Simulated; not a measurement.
# Al3Co2Ru: properties of a relaxed candidate

This session takes a relaxed cell of Al3Co2Ru and sets out to see whether it has a gap, which orbitals make up the states near it and how charge is shared, tighten the relaxation, test it by its phonons and get its elastic tensor.

Method: DFT PBE, scalar-relativistic, plane waves, PAW.

**1. The system as given**

Symmetry: P4/mmm, No. 123, tetragonal system. Conventional cell: a = 2.914 Å, b = 2.914 Å, c = 8.706 Å, α = 90.00°, β = 90.00°, γ = 90.00°. Al (site symmetry 4mm) is surrounded by 4 Co at 2.51 Å and 4 Ru at 2.56 Å and 6 Al at 2.84 to 3.03 Å. Al (site symmetry 4/mmm) has 8 Co at 2.49 Å and 6 Al at 2.84 to 2.91 Å as nearest neighbours. Co (site symmetry 4mm) has 8 Al at 2.49 to 2.51 Å and 5 Co at 2.79 to 2.91 Å as nearest neighbours. Ru (site symmetry 4/mmm) has 8 Al at 2.56 Å and 4 Ru at 2.91 Å as nearest neighbours.

As a file:

```
Al Co Ru
1.0
     2.91391    0.00000    0.00000
     0.00000    2.91391    0.00000
     0.00000    0.00000    8.70601
Al Co Ru
3 2 1
Cartesian
  0.0000 0.0000 7.1908
  0.0000 0.0000 1.5152
  0.0000 0.0000 4.3530
  1.4570 1.4570 2.9572
  1.4570 1.4570 5.7488
  1.4570 1.4570 0.0000
```

It is the end of an earlier relaxation with the same method, from a generated guess; it is a trial structure. At a tolerance of 0.05 Å it has space group P4/mmm (No. 123); it has 12.32 Å³/atom, an uncorrected energy of -0.60 eV/atom over the elements.

**2. Electronic structure at the relaxed geometry**

Input file input.yaml:

```yaml
crystal:
  lattice:
    - [2.9139124931, 0.0, 0.0]
    - [0.0, 2.9139124931, 0.0]
    - [0.0, 0.0, 8.7060118323]
  atoms:
    - { symbol: Al, position: [0.0, 0.0, 0.8259563453] }
    - { symbol: Al, position: [0.0, 0.0, 0.1740436547] }
    - { symbol: Al, position: [0.0, 0.0, 0.5] }
    - { symbol: Co, position: [0.5, 0.5, 0.3396694641] }
    - { symbol: Co, position: [0.5, 0.5, 0.6603305359] }
    - { symbol: Ru, position: [0.5, 0.5, 0.0] }
basis:
  ecutwfc: 420
kpoints:
  mp_grid: { grid: [12, 12, 6] }
  band_path:
    path:
      - [[0.0, 0.0, 0.0], [0.0, 0.5, 0.0], [0.5, 0.5, 0.0], [0.0, 0.0, 0.0], [0.0, 0.0, 0.5], [0.0, 0.5, 0.5], [0.5, 0.5, 0.5], [0.0, 0.0, 0.5]]
      - [[0.0, 0.5, 0.0], [0.0, 0.5, 0.5]]
      - [[0.5, 0.5, 0.0], [0.5, 0.5, 0.5]]
    npoints: 14
hamiltonian:
  xc: pbe
scf:
  occupations: { method: gaussian, width: 0.1 }
  n_extra_bands: 15
output:
  forces: true
  stress: true
  eigenvalues: true
  populations: true
  dos: { projected: true, de: 0.02, nscf_kmesh: { grid: [15, 15, 8] } }
  bader: true
  write_density: true
  write_potential: true
  elf: true
  volumetric_format: npy
```

Started as:

```sh
$ dft run input.yaml --threads 1 --pin off --max-ram 2560MiB --backend cpu --events-out ev --progress --plain --runs-dir out
```

The log of the run:

```text
Warning: RAYON_NUM_THREADS=1 ignored (pool sized by the plan → 1); use --threads N
scf.n_extra_bands = 15 over 30 filled bands (N_el = 59.0): the run solves 45 bands
Engine: dft, x86_64-unknown-linux-gnu
Pseudopotentials: kind: paw
Pseudopotential: Al, paw, valence charge 3, recommended cutoff 420 eV (normal), Al.paw
Pseudopotential: Co, paw, valence charge 17, recommended cutoff 420 eV (normal), Co.paw
Pseudopotential: Ru, paw, valence charge 16, recommended cutoff 420 eV (normal), Ru.paw
Functional definition: PBE
  parameter kappa = 0.804
  parameter beta = 0.06672455060314922
  exchange = pbe_x(kappa = kappa, mu = beta*pi^2/3)
  correlation = pbe_c(beta = beta)
Crystal: 6 atoms, lattice volume = 73.922 Å³
Basis set: ecut = 420 eV, 1417 PW (Γ), exchange–correlation on 40×40×120 points (8 copies of the dense FFT grid, shifted against one another)
Bands: 45, of which v1, the nominal top of the filled ones, is band 30 counted from 1 (29 counted from 0)
Symmetry: 16 space group operations
Space group: P4/mmm (ITA 123), of the structure as read, at distance tolerance 4.2e-5 Å
k-points: 112 of 864
Non-local potential: Al, projectors of the file, l = 0: 2, l = 1: 2, l = 2: 1
Non-local potential: Co, projectors of the file, l = 0: 3, l = 1: 2, l = 2: 3, l = 3: 1
Non-local potential: Ru, projectors of the file, l = 0: 3, l = 1: 2, l = 2: 2, l = 3: 1
PAW form: soft (Blöchl's): semilocal exchange-correlation on the pseudo side does not see the compensation charge
PAW one-centre angular grid: Al, 110 points (default); XC on 64 Gauss nodes
PAW one-centre angular grid: Co, 590 points (default); XC on 64 Gauss nodes
PAW one-centre angular grid: Ru, 590 points (default); XC on 64 Gauss nodes
Initial density: superposition of atomic densities (neutral atoms: chi_scale 0, normalization atom), corrected by the library's trained network
Initial wavefunctions: pseudopotential atomic-orbital guess
Functional: x = pbe(κ = 0.804, μ = 0.2195149727645171), c = pbe(β = 0.06672455060314922)
SCF iter   1: F=—  HF=-17747.127006 eV  |F-HF|=—  |Δ(HF+E_count)|=         —  Δρ=1.19e-2  dr2=1.09e-1  ethr=1.77e-3  ⟨swp⟩=5.5  Hψ=20946  notcnv=0  defer=348
preconditioner: auto → Kerker (q_TF=auto, 2.628 Å⁻¹)  [metal: Δε(μ)=0.007 eV  Ē_g=9.461 eV  σ=0.100 eV  W_gap=0.04  n_scr=26 (ndim 8)  ℏωp=25.6 eV  f_vac=0.000  D(μ)=2.50/eV (n_scr^D=18)]
SCF iter   2: F=—  HF=-17747.121107 eV  |F-HF|=—  |Δ(HF+E_count)|=   5.90e-3  Δρ=5.64e-3  dr2=2.94e-2  ethr=1.85e-4  ⟨swp⟩=1.0  Hψ=5936  notcnv=0  defer=424
SCF iter   3: F=—  HF=-17747.119277 eV  |F-HF|=—  |Δ(HF+E_count)|=   1.83e-3  Δρ=6.33e-4  dr2=7.15e-4  ethr=4.99e-5  ⟨swp⟩=1.0  Hψ=4139  notcnv=0  defer=424
SCF iter   4: F=—  HF=-17747.119236 eV  |F-HF|=—  |Δ(HF+E_count)|=   4.15e-5  Δρ=2.18e-4  dr2=1.43e-4  ethr=1.21e-6  ⟨swp⟩=2.4  Hψ=6571  notcnv=0  defer=424
SCF iter   5: F=—  HF=-17747.119225 eV  |F-HF|=—  |Δ(HF+E_count)|=   1.11e-5  Δρ=1.41e-4  dr2=1.29e-5  ethr=2.42e-7  ⟨swp⟩=1.1  Hψ=4176  notcnv=0  defer=424
SCF iter   6: F=—  HF=-17747.119260 eV  |F-HF|=—  |Δ(HF+E_count)|=   3.54e-5  Δρ=3.44e-5  dr2=3.28e-6  ethr=2.18e-8  ⟨swp⟩=2.5  Hψ=6693  notcnv=0  defer=424
SCF iter   7: F=—  HF=-17747.119260 eV  |F-HF|=—  |Δ(HF+E_count)|=   1.89e-7  Δρ=1.86e-5  dr2=2.85e-7  ethr=5.55e-9  ⟨swp⟩=1.2  Hψ=4446  notcnv=0  defer=424
SCF iter   8: F=-17747.119260 eV  HF=-17747.119260 eV  |F-HF|=2.87e-8  |Δ(HF+E_count)|=   2.02e-8  Δρ=8.15e-6  dr2=3.96e-8  ethr=1.69e-10  ⟨swp⟩=13.6  Hψ=34349  notcnv=0
SCF 1 converged in 8 iterations: F = -17747.119260 eV  dr2 = 3.96e-8
NSCF: frozen V_eff on 129 k-points
NSCF: frozen V_eff on 180 k-points
SCF converged after 8 iterations
Free energy (F): -17747.119260 eV
Harris-Foulkes:  -17747.119260 eV  (|F-HF|=2.87e-8)
Internal energy: -17747.106845 eV  (E = F + TS)
E sigma→0 (E₀):  -17747.113052 eV
Entropy (-TS):   -0.012415 eV (-2.069 meV/atom)
Fermi energy:    14.798195 eV
--- Per-component energies (eV) ---
  E_band       = -692.174244
  E_kinetic    = 1508.656077
  E_local      = -9264.970624  (includes V_loc(G=0)·N_el)
  E_nonlocal   = 1287.957555
  E_hartree    = 3870.430802
  E_xc         = -633.248559
  E_vxc        = -743.724277  (∫ρ·V_xc dr)
  E_paw        = -7899.489657  (= ΣΔE_a)
  E_vpaw       = -1220.936947  (= ΣTr[D̂ρ^β])
  E_aug_tail   = -0.000056  (compensation charges beyond the density's cutoff)
  E_ewald      = -6616.442383
  E_smearing   = -0.012415  (= −TS)
  E_closure    = 0.000000  (closes the sum)
  Σ components = -17747.119260   (vs F -17747.119260, Δ=0.00e0)
--- Forces (eV/Å), atoms counted from 1 ---
  atom   1  Al     0.00000000     0.00000000     0.00051025
  atom   2  Al     0.00000000     0.00000000    -0.00051025
  atom   3  Al     0.00000000     0.00000000     0.00000000
  atom   4  Co     0.00000000     0.00000000     0.00023221
  atom   5  Co     0.00000000     0.00000000    -0.00023221
  atom   6  Ru     0.00000000     0.00000000     0.00000000
  max |Σ_I F_I| component: 6.94e-29 eV/Å
--- Stress (GPa, compression-positive) ---
       -0.011503       0.000000       0.000000
        0.000000      -0.011503       0.000000
        0.000000       0.000000      -0.002974
  P = ⅓ Tr σ = -0.0087 GPa (-0.087 kbar)
--- Band table (eV; the first three rows and the last of 112) ---
  k-point 0: bands = ["-79.7250", "-79.7230", "-57.0006", "-43.0337", "-43.0337", "-43.0316", "-43.0316", "-43.0234", "-42.9969", "-27.0726", "-26.9386", "-26.9386", "4.3203", "6.3007", "6.5181", "10.4421", "11.1278", "11.2896", "11.9743", "12.3152", "12.5839", "13.4623", "13.4623", "13.5669", "13.5669", "14.1169", "14.1890", "14.4359", "14.4359", "15.2639", "15.7224", "16.4956", "20.6551", "20.6551", "20.8895", "22.7332", "23.2943", "23.2943", "23.3714", "23.5761", "23.5761", "24.4082", "24.4132", "27.1734", "28.5542"]
  k-point 1: bands = ["-79.7250", "-79.7230", "-57.0006", "-43.0337", "-43.0337", "-43.0316", "-43.0316", "-43.0234", "-42.9969", "-27.0726", "-26.9386", "-26.9386", "4.3745", "5.8105", "7.0950", "10.0812", "11.2640", "11.2919", "12.0229", "12.2982", "12.5992", "13.3798", "13.3798", "13.6845", "13.6845", "14.1174", "14.1884", "14.3959", "14.3959", "15.2639", "15.6712", "16.7562", "20.4939", "20.7445", "20.7445", "22.7006", "22.7006", "22.7278", "23.3729", "24.2297", "24.2297", "24.4061", "24.6813", "27.1657", "28.2201"]
  k-point 2: bands = ["-79.7250", "-79.7230", "-57.0006", "-43.0337", "-43.0337", "-43.0316", "-43.0316", "-43.0234", "-42.9969", "-27.0726", "-26.9386", "-26.9386", "4.5264", "5.3368", "7.8331", "9.3910", "11.2965", "11.3821", "12.1088", "12.2683", "12.6256", "13.3046", "13.3046", "13.8540", "13.8540", "14.1185", "14.1872", "14.2917", "14.2917", "15.2640", "15.6146", "17.3602", "19.6647", "20.9934", "20.9934", "22.0799", "22.0799", "22.7170", "23.3757", "24.4019", "25.0145", "25.0145", "25.1172", "27.1629", "27.2894"]
  k-point 111: bands = ["-79.7207", "-79.7187", "-56.9569", "-43.0630", "-43.0630", "-43.0605", "-43.0605", "-43.0174", "-42.9915", "-27.1760", "-27.1760", "-27.0147", "9.0476", "10.0307", "10.5661", "10.5661", "10.9573", "11.5729", "11.5729", "12.1800", "12.1800", "12.4497", "12.5609", "14.5100", "14.5100", "14.6826", "14.7070", "14.8257", "14.8257", "15.1052", "16.6399", "17.1498", "17.8596", "17.9205", "17.9779", "17.9779", "18.4118", "18.9179", "19.3260", "21.1237", "21.1237", "22.2721", "23.6489", "24.9789", "25.3935"]
--- Löwdin populations: 6 sites ---
  site symbol       q [e]
     0     Al      3.0266
     1     Al      3.0266
     2     Al      3.2121
     3     Co     16.5954
     4     Co     16.5954
     5     Ru     16.0956
  spilling = 0.007599 (of n_electrons = 59.000000)
--- Bader charges: 6 sites ---
  site symbol  charge [e]  shift [e]
     0     Al      1.8635     0.0002
     1     Al      1.8636     0.0002
     2     Al      1.7549     0.0002
     3     Co     -1.6689     0.0003
     4     Co     -1.6689     0.0003
     5     Ru     -2.1443     0.0000
  estimated error of the sums over rays = 5.1e-4 e
```

Run time: 96 s. Hardware: 1 thread of Intel Xeon at 2.70GHz, shared host; peak memory 0.67 GiB.

By site:

```tsv
atom	Löwdin electrons	Bader charge (e)	Bader volume (Å³)
Al1	3.03	+1.86	5.7
Al2	3.03	+1.86	5.7
Al3	3.21	+1.75	6.2
Co4	16.60	-1.67	17.5
Co5	16.60	-1.67	17.5
Ru6	16.10	-2.14	21.4
```

The Löwdin counts miss 0.45 of the 59 electrons, which the atomic orbitals do not span, so they are no charges.

bands.tsv at the labelled points (eV, zero at the Fermi level; the bands nearest the Fermi level):

```tsv
point	band 26	band 27	band 28	band 29	band 30	band 31	band 32	band 33
Γ	-0.68	-0.61	-0.36	-0.36	0.47	0.92	1.70	5.86
X	-1.36	-1.33	-1.15	-0.94	-0.12	0.16	0.21	2.17
M	-0.75	-0.12	-0.09	1.47	1.47	1.84	2.02	2.02
Γ	-0.68	-0.61	-0.36	-0.36	0.47	0.92	1.70	5.86
Z	-0.68	-0.61	-0.59	-0.59	0.47	0.80	3.04	4.30
R	-1.41	-1.27	-1.27	-0.70	-0.24	0.06	0.23	1.83
A	-0.12	-0.09	0.03	0.03	0.31	1.84	2.35	3.06
Z	-0.68	-0.61	-0.59	-0.59	0.47	0.80	3.04	4.30
X	-1.36	-1.33	-1.15	-0.94	-0.12	0.16	0.21	2.17
R	-1.41	-1.27	-1.27	-0.70	-0.24	0.06	0.23	1.83
M	-0.75	-0.12	-0.09	1.47	1.47	1.84	2.02	2.02
A	-0.12	-0.09	0.03	0.03	0.31	1.84	2.35	3.06
```

Counts of states by energy window (eV from the Fermi level), total and by projection:

| from | to | total | Al 3s | Al 3p | Co 3d | Ru 4d |
| --- | --- | --- | --- | --- | --- | --- |
| -8 | -7 | 1.00 | 0.33 | 0.39 | 0.02 | 0.04 |
| -7 | -6 | 1.55 | 0.56 | 0.54 | 0.09 | 0.17 |
| -6 | -5 | 2.03 | 0.59 | 0.59 | 0.29 | 0.44 |
| -5 | -4 | 2.09 | 0.29 | 0.76 | 0.37 | 0.50 |
| -4 | -3 | 4.78 | 0.23 | 1.37 | 1.39 | 1.53 |
| -3 | -2 | 5.41 | 0.03 | 1.28 | 2.84 | 1.13 |
| -2 | -1 | 9.98 | 0.03 | 0.61 | 7.25 | 1.75 |
| -1 | 0 | 6.93 | 0.03 | 0.48 | 4.06 | 2.14 |
| 0 | 1 | 2.74 | 0.05 | 0.54 | 1.52 | 0.44 |
| 1 | 2 | 1.77 | 0.09 | 0.56 | 0.60 | 0.32 |
| 2 | 3 | 1.88 | 0.12 | 0.67 | 0.30 | 0.52 |
| 3 | 4 | 1.31 | 0.26 | 0.36 | 0.20 | 0.10 |
| 4 | 5 | 3.14 | 0.90 | 0.78 | 0.39 | 0.22 |
| 5 | 6 | 2.25 | 0.55 | 0.80 | 0.15 | 0.14 |

A further 25 or so states lie below the table's range.

Density in a lattice plane of the grid's cell (edges 2.91 and 8.71 Å, at 0.500 of the third edge), which holds Co and Ru.

Values in e/Å³, 12 rows by 6 columns:
```
 0.27  0.40  1.38  2.61  1.38  0.40
 0.22  0.23  0.26  0.27  0.26  0.23
 0.22  0.27  0.57  1.00  0.57  0.27
 0.22  0.47  6.68 42.85  6.68  0.47
 0.23  0.31  1.00  2.35  1.00  0.31
 0.22  0.23  0.26  0.28  0.26  0.23
 0.23  0.31  1.00  2.35  1.00  0.31
 0.22  0.47  6.68 42.85  6.68  0.47
 0.22  0.27  0.57  1.00  0.57  0.27
 0.22  0.23  0.26  0.27  0.26  0.23
 0.27  0.40  1.38  2.61  1.38  0.40
 0.31  0.83  6.30 10.01  6.30  0.83
```
Columns run along the first of these edges and rows up along the second, over one cell in 6 and 12 even steps from the bottom left corner. Atoms in the plane (fractional): Co at (0.50, 0.34), Co at (0.50, 0.66), Ru at (0.50, 0.00).

ELF in the same plane.

Ten even steps from '0' (0.15) to '9' (0.97):
```
21365631
32112112
33211123
33321233
32000002
30058500
30079700
31024201
33100013
43333333
33100013
31024201
30079700
30058500
32000002
33321233
33211123
32112112
21365631
20451540
```
Columns run along the first of these edges and rows up along the second, over one cell in 8 and 20 even steps from the bottom left corner. Atoms in the plane (fractional): Co at (0.50, 0.34), Co at (0.50, 0.66), Ru at (0.50, 0.00).

Both are smooth fields of the valence electrons: close to the nuclei they are not physical.

Outside the cores ELF peaks at 0.53 on the Al–Al line, 1.4 Å from Al; 0.52 in the shell around Al, 1.1 Å from Al.

**3. Changing settings: xc_grid 3, dispersion d4, pseudopotentials.kind paw, pseudopotentials.source jth**

Input file input.yaml:

```yaml
crystal:
  lattice:
    - [2.9139124931, 0.0, 0.0]
    - [0.0, 2.9139124931, 0.0]
    - [0.0, 0.0, 8.7060118323]
  atoms:
    - { symbol: Al, position: [0.0, 0.0, 0.8259563453] }
    - { symbol: Al, position: [0.0, 0.0, 0.1740436547] }
    - { symbol: Al, position: [0.0, 0.0, 0.5] }
    - { symbol: Co, position: [0.5, 0.5, 0.3396694641] }
    - { symbol: Co, position: [0.5, 0.5, 0.6603305359] }
    - { symbol: Ru, position: [0.5, 0.5, 0.0] }
basis:
  ecutwfc: 420
  xc_grid: 3
kpoints:
  mp_grid: { grid: [12, 12, 6] }
hamiltonian:
  xc: pbe
  dispersion: d4
  pseudopotentials: { kind: paw, source: jth }
scf:
  occupations: { method: gaussian, width: 0.1 }
output:
  forces: true
  eigenvalues: true
  stress: true
```

Started as:

```sh
$ dft run input.yaml --threads 1 --pin off --max-ram 2560MiB --backend cpu --events-out ev --progress --plain --runs-dir out
```

The log of the run (excerpt; [...] marks lines left out):

```text
Warning: basis.ecutwfc = 420 eV is below the records' recommended 1800 eV, and the density's cutoff is lower with it unless basis.ecutrho_ratio is high enough to keep the records' density cutoff: compare with a run at a higher cutoff
Warning: <dir> the checks of this Al dataset prove no rule for summing its radial tables, as where they were carried onto another mesh than they were made on, and Gregory's rule is taken, under which a leading mesh point left out moves its sums only by what lay on the interval it spanned. [...]
Warning: <dir> the checks of this Co dataset prove no rule for summing its radial tables, as where they were carried onto another mesh than they were made on, and Gregory's rule is taken, under which a leading mesh point left out moves its sums only by what lay on the interval it spanned. [...]
Warning: <dir> the checks of this Ru dataset prove no rule for summing its radial tables, as where they were carried onto another mesh than they were made on, and Gregory's rule is taken, under which a leading mesh point left out moves its sums only by what lay on the interval it spanned. [...]
Warning: RAYON_NUM_THREADS=1 ignored (pool sized by the plan → 1); use --threads N
[...]
SCF iter  10: F=-17742.460548 eV  HF=-17742.460548 eV  |F-HF|=5.63e-8  |Δ(HF+E_count)|=   2.26e-7  Δρ=5.01e-6  dr2=6.42e-8  ethr=1.69e-10  ⟨swp⟩=11.0  Hψ=24339  notcnv=0
[...]
SCF converged after 10 iterations
Free energy (F): -17742.460548 eV
[...]
E sigma→0 (E₀):  -17742.454399 eV
Entropy (-TS):   -0.012299 eV (-2.050 meV/atom)
Fermi energy:    15.204210 eV
[...]
--- Forces (eV/Å), atoms counted from 1 ---
  atom   1  Al     0.00000000     0.00000000    -0.01623571
  atom   2  Al     0.00000000     0.00000000     0.01623571
  atom   3  Al    -0.00000000     0.00000000     0.00000000
  atom   4  Co     0.00000000     0.00000000    -0.01093824
  atom   5  Co     0.00000000     0.00000000     0.01093824
  atom   6  Ru     0.00000000     0.00000000     0.00000000
[...]
--- Stress (GPa, compression-positive) ---
       -5.441164       0.000000       0.000000
        0.000000      -5.441164       0.000000
        0.000000       0.000000      -5.334987
  P = ⅓ Tr σ = -5.4058 GPa (-54.058 kbar)
--- Band table (eV; the first three rows and the last of 112) ---
[...]
```

Wall time 16 s (1 thread of Intel Xeon at 2.70GHz, shared host); peak memory 0.49 GiB.

```tsv
run	ending	energy change	pressure (GPa)	gap (eV)	force (eV/Å)	cycles	time
step 2	converged	-	0.0	0.00	0.00	8	96 s
variant	converged	not comparable	-5.4	0.00	0.02	10	16 s
```

Total energies don't compare across a change of potentials; the pressure goes from 0.0 to -5.4 GPa. The numerical grids and dispersion term changed too. The cutoff is far under what these potentials recommend, so these values carry a basis error that can be large.

(Continued in part 2 of 4.)
